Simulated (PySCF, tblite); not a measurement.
# C4H5F3SeSi: geometry, infrared bands and NMR shifts

What infrared bands and NMR shifts should C4H5F3SeSi (`FC(F)(F)C1=C[Se]C[SiH2]1`) show?

Programs: tblite 0.8.0 and PySCF 2.14.0, with density-fitted response routines of our own. Each step states its level of theory. These are calculated values for one molecule in the gas phase, unless marked as measured. Atoms count from 0, in the outputs and in this text.

### Step 1. The starting structure

14 atoms, charge 0, multiplicity 1; geometry from: force field or distance geometry start.

Bonds of the start (Å): F0–C1 1.37, C1–F2 1.40, C1–F3 1.36, C1–C4 1.53, C4–C5 1.29, C5–Se6 1.92, Se6–C7 1.97, C7–Si8 1.87, Si8–C4 1.83, C5–H9 1.10, C7–H10 1.10, C7–H11 1.09, Si8–H12 1.47, Si8–H13 1.49.

### Step 2. Geometry optimisation with GFN2-xTB

Job settings and geometry (Å):

```
{"job": {"kind": "relax", "xc": "GFN2-xTB", "basis": "xTB"}, "charge": 0, "multiplicity": 1}
F     -2.145500    -0.743700    -1.537600
C     -2.074500    -0.174700    -0.289400
F     -2.220900    -1.125500     0.721700
F     -2.948200     0.870300    -0.228500
C     -0.623800     0.270100    -0.131500
C     -0.305500     1.503800     0.052700
Se     1.590500     1.798800     0.194200
C      2.147400    -0.040500     0.641100
Si     0.762200    -0.919800    -0.249900
H     -1.019900     2.333700     0.140900
H      2.079200    -0.129100     1.736900
H      3.114600    -0.302600     0.207500
H      0.431100    -2.216200     0.370700
H      1.212500    -1.125100    -1.650900
```

Run with:

```
> OMP_NUM_THREADS=1 python probes_run.py task.json out
```

This one command runs all jobs of the session in turn.

Output:

```text
step      E/eV     max force
  0    -820.83977    2.946
  1    -821.13666    2.452
  2    -821.32194    1.710
  3    -821.44812    0.919
  4    -821.49772    0.468
  5    -821.52508    0.396
  6    -821.54589    0.434
  7    -821.56196    0.306
  8    -821.57213    0.243
  9    -821.58101    0.237
 10    -821.58794    0.282
 11    -821.59277    0.168
 12    -821.59565    0.160
 13    -821.59808    0.159
 14    -821.60129    0.186
 15    -821.60533    0.191
 16    -821.60930    0.168
 17    -821.61224    0.135
 18    -821.61426    0.128
 19    -821.61583    0.112
 20    -821.61717    0.080
 21    -821.61824    0.088
 22    -821.61919    0.092
 23    -821.62031    0.105
 24    -821.62182    0.108
 25    -821.62362    0.115
 26    -821.62541    0.118
 27    -821.62717    0.124
 28    -821.62908    0.120
 29    -821.63106    0.125
 30    -821.63292    0.132
 31    -821.63462    0.111
 32    -821.63638    0.113
 33    -821.63857    0.112
 34    -821.64126    0.127
 35    -821.64392    0.112
 36    -821.64602    0.114
 37    -821.64796    0.108
 38    -821.65044    0.123
 39    -821.65302    0.155
 40    -821.65482    0.181
 41    -821.65648    0.098
 42    -821.65763    0.111
 43    -821.65919    0.108
 44    -821.66049    0.113
 45    -821.66219    0.102
 46    -821.66356    0.111
 47    -821.66450    0.094
 48    -821.66518    0.067
 49    -821.66585    0.057
 50    -821.66645    0.062
 51    -821.66691    0.064
 52    -821.66702    0.085
 53    -821.66748    0.044
 54    -821.66769    0.037
 55    -821.66794    0.032
 56    -821.66805    0.032
 57    -821.66820    0.027
 58    -821.66835    0.027
 59    -821.66851    0.023
 60    -821.66860    0.022
 61    -821.66867    0.022
 62    -821.66874    0.023
 63    -821.66880    0.018
 64    -821.66885    0.012
 65    -821.66887    0.010
 66    -821.66888    0.010
```

Relaxation path: (not every step is listed)

| step | energy from step 0 (eV) | largest force (eV/Å) |
| --- | --- | --- |
| 0 | 0.0000 | 2.9459 |
| 1 | -0.2969 | 2.4522 |
| 2 | -0.4822 | 1.7102 |
| 3 | -0.6083 | 0.9186 |
| 4 | -0.6579 | 0.4684 |
| 5 | -0.6853 | 0.3961 |
| 6 | -0.7061 | 0.4336 |
| 7 | -0.7222 | 0.3062 |
| 8 | -0.7324 | 0.2427 |
| 13 | -0.7583 | 0.1589 |
| 18 | -0.7745 | 0.1281 |
| 23 | -0.7805 | 0.1055 |
| 28 | -0.7893 | 0.1201 |
| 33 | -0.7988 | 0.1117 |
| 38 | -0.8107 | 0.1226 |
| 43 | -0.8194 | 0.1075 |
| 48 | -0.8254 | 0.0670 |
| 53 | -0.8277 | 0.0441 |
| 58 | -0.8286 | 0.0269 |
| 61 | -0.8289 | 0.0220 |
| 62 | -0.8290 | 0.0229 |
| 63 | -0.8290 | 0.0183 |
| 64 | -0.8291 | 0.0124 |
| 65 | -0.8291 | 0.0097 |
| 66 | -0.8291 | 0.0097 |

Close pairs (by a distance rule), those that changed most:

| bond | before (Å) | after (Å) | change (Å) |
| --- | --- | --- | --- |
| C5–Se6 | 1.924 | 1.861 | -0.063 |
| C7–Si8 | 1.867 | 1.920 | +0.053 |
| C4–C5 | 1.287 | 1.339 | +0.051 |
| C4–Si8 | 1.831 | 1.879 | +0.048 |
| C1–C4 | 1.526 | 1.479 | -0.046 |
| C1–F2 | 1.396 | 1.351 | -0.044 |
| F0–C1 | 1.374 | 1.351 | -0.023 |
| Si8–H13 | 1.486 | 1.463 | -0.022 |

The end geometry stands in the next job.

### Step 3. Infrared spectrum with GFN2-xTB

Job settings and geometry (Å):

```
{"job": {"kind": "ir", "xc": "GFN2-xTB", "basis": "xTB"}, "charge": 0, "multiplicity": 1}
F     -2.054977    -0.698553    -1.682225
C     -1.999958    -0.132322    -0.457234
F     -2.529418    -1.050022     0.381398
F     -2.864871     0.893537    -0.479833
C     -0.617077     0.232315    -0.079089
C     -0.284459     1.474910     0.292140
Se     1.470537     1.878385     0.762505
C      2.156654     0.055360     0.470845
Si     0.724266    -1.082471    -0.110792
H     -0.984424     2.298213     0.339697
H      2.598095    -0.272314     1.409824
H      2.956890     0.129263    -0.262720
H      0.467381    -2.147068     0.859923
H      0.960684    -1.579706    -1.466606
```

Output:

```text
mode    cm-1     km/mol
  1      19.9      0.54
  2      65.5      0.01
  3     116.8      0.61
  4     129.8      2.66
  5     239.4      8.21
  6     254.7      2.57
  7     278.0      0.73
  8     338.9      6.72
  9     394.0      6.55
 10     470.4     17.05
 11     488.5      1.33
 12     505.7      4.23
 13     542.6      4.34
 14     569.9     37.37
 15     580.0     35.20
 16     631.1     61.98
 17     670.7    149.63
 18     693.4     74.43
 19     713.1     13.83
 20     741.7     78.40
 21     756.1    249.25
 22     821.4     23.12
 23     949.3     44.65
 24    1004.7    142.80
 25    1006.1    162.00
 26    1046.8    266.11
 27    1113.0      8.53
 28    1176.0     78.22
 29    1233.8    284.43
 30    1426.1      4.34
 31    1575.5    295.14
 32    2274.5    362.07
 33    2278.0    174.98
 34    2991.9     12.91
 35    2997.9      4.30
 36    3048.0      6.76
```

Hardware: 1 thread of Arm Neoverse N1, shared host.

Which atoms move in the most intense modes:

| cm⁻¹ | km/mol | atoms |
| --- | --- | --- |
| 671 | 149.6 | H13 36 %, H12 35 %, C7 13 % |
| 756 | 249.2 | H13 46 %, H12 46 % |
| 1006 | 162.0 | H11 31 %, H10 30 %, C1 28 % |
| 1047 | 266.1 | C1 75 %, F3 11 % |
| 1234 | 284.4 | C4 41 %, C1 34 %, H9 18 % |
| 1576 | 295.1 | C4 57 %, C5 40 % |
| 2274 | 362.1 | H12 63 %, H13 32 % |
| 2278 | 175.0 | H13 64 %, H12 34 % |

### Step 4. Nuclear shieldings: PBE0/pcSseg-1

Settings changed since step 3:

```diff
@@ -1,2 +1,2 @@
-{"job": {"kind": "ir", "xc": "GFN2-xTB", "basis": "xTB"}, "charge": 0, "multiplicity": 1}
+{"job": {"kind": "nmr", "xc": "PBE0", "basis": "pcSseg-1"}, "charge": 0, "multiplicity": 1}
 F     -2.054977    -0.698553    -1.682225
```

With the program's defaults for keys left out, this is: GIAO PBE0/pcSseg-1 NMR shielding, non-relativistic, gas phase.

Output:

```text
coarse grid: 62728 points
cycle   1  E = -3144.6885614139  dE =  3.597e-01  |g| = 1.106e+00  |ddm| = 3.781e+00
cycle   2  E = -3144.5734078727  dE =  1.152e-01  |g| = 1.341e+00  |ddm| = 1.154e+00
cycle   3  E = -3144.8306133286  dE = -2.572e-01  |g| = 1.621e-01  |ddm| = 7.597e-01
cycle   4  E = -3144.8338623722  dE = -3.249e-03  |g| = 6.226e-02  |ddm| = 1.316e-01
cycle   5  E = -3144.8345134351  dE = -6.511e-04  |g| = 1.971e-02  |ddm| = 7.031e-02
cycle   6  E = -3144.8346211981  dE = -1.078e-04  |g| = 3.835e-03  |ddm| = 2.563e-02
cycle   7  E = -3144.8346241653  dE = -2.967e-06  |g| = 2.049e-03  |ddm| = 5.534e-03
final grid: 131504 points
cycle   8  E = -3144.8346267748  dE =  1.993e-06  |g| = 3.467e-03  |ddm| = 5.233e-03
cycle   9  E = -3144.8346202561  dE =  6.519e-06  |g| = 6.096e-03  |ddm| = 8.550e-03
cycle  10  E = -3144.8346298281  dE = -9.572e-06  |g| = 3.361e-04  |ddm| = 5.493e-03
cycle  11  E = -3144.8346298579  dE = -2.976e-08  |g| = 4.900e-05  |ddm| = 3.662e-04
cycle  12  E = -3144.8346298582  dE = -3.779e-10  |g| = 7.590e-06  |ddm| = 4.080e-05
converged SCF energy = -3144.8346298582

GIAO shielding tensors (ppm)
atom      isotropic    diamagn.    paramagn.     s11        s22        s33       span
  0 F      236.831     473.371    -236.540    151.621    227.207    331.664    180.043
  1 C       54.433     239.017    -184.584     48.568     55.026     59.706     11.138
  2 F      235.925     473.276    -237.351    149.688    226.532    331.556    181.868
  3 F      261.136     472.001    -210.865    177.463    255.486    350.461    172.998
  4 C       60.437     263.990    -203.554    -24.724     81.636    124.398    149.122
  5 C       19.678     250.661    -230.983    -83.397      7.013    135.417    218.815
  6 Se    1330.909    2996.416   -1665.507    939.900   1039.857   2012.971   1073.072
  7 C      175.966     252.459     -76.493    146.652    178.266    202.978     56.326
  8 Si     366.137     879.989    -513.852    287.494    382.897    428.019    140.525
  9 H       23.761      30.536      -6.775     21.386     22.163     27.735      6.349
 10 H       29.485      29.294       0.191     22.972     26.908     38.575     15.602
 11 H       29.486      29.286       0.200     22.991     26.904     38.563     15.573
 12 H       26.408      28.477      -2.069     22.168     25.231     31.825      9.657
 13 H       26.407      28.499      -2.091     22.110     25.276     31.836      9.727
```

It took 75 s on 1 thread of Arm Neoverse N1, shared host; peak memory 1 GiB.

Shifts follow as δ = σ(reference) − σ, with reference shieldings (ppm) from runs at the same level and on the same kind of geometry: 1H TMS 31.72, 13C TMS 186.9, 29Si TMS 349.2, 19F CFCl3 170.9, 77Se Me2Se 1758. The references are single molecules in the gas phase, so shifts against H2O, NH3, PH3, H3PO4 or CFCl3 are not on the usual liquid scales and can be off by tens of ppm. Atoms listed in one row are averaged.

| atoms | environment | σ (ppm) | δ (ppm) |
| --- | --- | --- | --- |
| C5 | alkene CH | 19.7 | 167.2 |
| C1 | CF3 carbon | 54.4 | 132.5 |
| C4 | fully substituted alkene carbon | 60.4 | 126.5 |
| C7 | sp3 CH2 bonded to Se and Si | 176.0 | 11.0 |
| H9 | hydrogen on an alkene CH | 23.76 | 7.96 |
| H12, H13 | hydrogen on a silicon bonded to 2 C, in a 5-membered ring | 26.41 | 5.31 |
| H10, H11 | hydrogen on an sp3 CH2 bonded to Se and Si | 29.49 | 2.23 |
| F0, F2, F3 | fluorine of a CF3 group | 244.6 | -73.7 |
| Se6 | selenium bonded to 2 C, in a 5-membered ring | 1331 | 427 |
| Si8 | silicon bonded to 2 C, 2 H, in a 5-membered ring | 366.1 | -17.0 |

The run also stored atomic charges by several schemes (e):

| atoms | Mulliken | IAO | Hirshfeld | ESP fit |
| --- | --- | --- | --- | --- |
| F0, F2, F3 | -0.28 | -0.29 | -0.10 | -0.22 |
| C1 | 0.91 | 0.80 | 0.25 | 0.66 |
| C4 | -0.60 | -0.38 | -0.16 | -0.23 |
| C5 | -0.12 | -0.25 | -0.06 | -0.28 |
| Se6 | 0.06 | 0.27 | 0.10 | -0.03 |
| C7 | -0.60 | -0.67 | -0.17 | -0.24 |
| Si8 | 0.80 | 0.77 | 0.34 | 0.34 |

Mayer bond orders: F0–C1 0.97, C1–F2 0.98, C1–F3 1.01, C1–C4 1.03, C4–C5 1.73, C5–Se6 1.13, Se6–C7 1.01, C7–Si8 0.84, Si8–C4 0.81.

Ring of atoms C4, C5, Se6, C7, Si8: NICS(0) -4.5, NICS(1) -2.6, NICS(1)zz 0.6 ppm (means of both faces).

### Step 5. What came out

```
                                                                 quantity                          value
                                strongest single infrared mode (GFN2-xTB)          2274 cm⁻¹, 362 km/mol
                                             zero-point energy (GFN2-xTB)                  48.8 kcal/mol
                                   13C shifts against TMS (PBE0/pcSseg-1)  167.2, 132.5, 126.5, 11.0 ppm
   1H shifts against TMS (PBE0/pcSseg-1, means over atoms taken as alike)           7.96, 5.31, 2.23 ppm
19F shifts against CFCl3 (PBE0/pcSseg-1, means over atoms taken as alike)                      -73.7 ppm
                                77Se shifts against Me2Se (PBE0/pcSseg-1)                        427 ppm
                                  29Si shifts against TMS (PBE0/pcSseg-1)                      -17.0 ppm
```

In words: Over 66 steps the energy fell by 0.829 eV; of the close pairs, C5–Se6 changed most, 1.924 to 1.861 Å. No mode is imaginary among the 36: a minimum at this level. GFN2-xTB is a fitted tight-binding method: band positions and strengths are rough. Its intensities can rank the bands wrongly. H9 (hydrogen on an alkene CH) lies farthest downfield among hydrogen, at 7.96 ppm; olefinic region. At PBE0/pcSseg-1: Shielding is most anisotropic at Se6 (span 1073 ppm, paramagnetic term -1666 ppm). Spin-orbit coupling is left out, which matters for shieldings and couplings at and beside the heavy atoms.
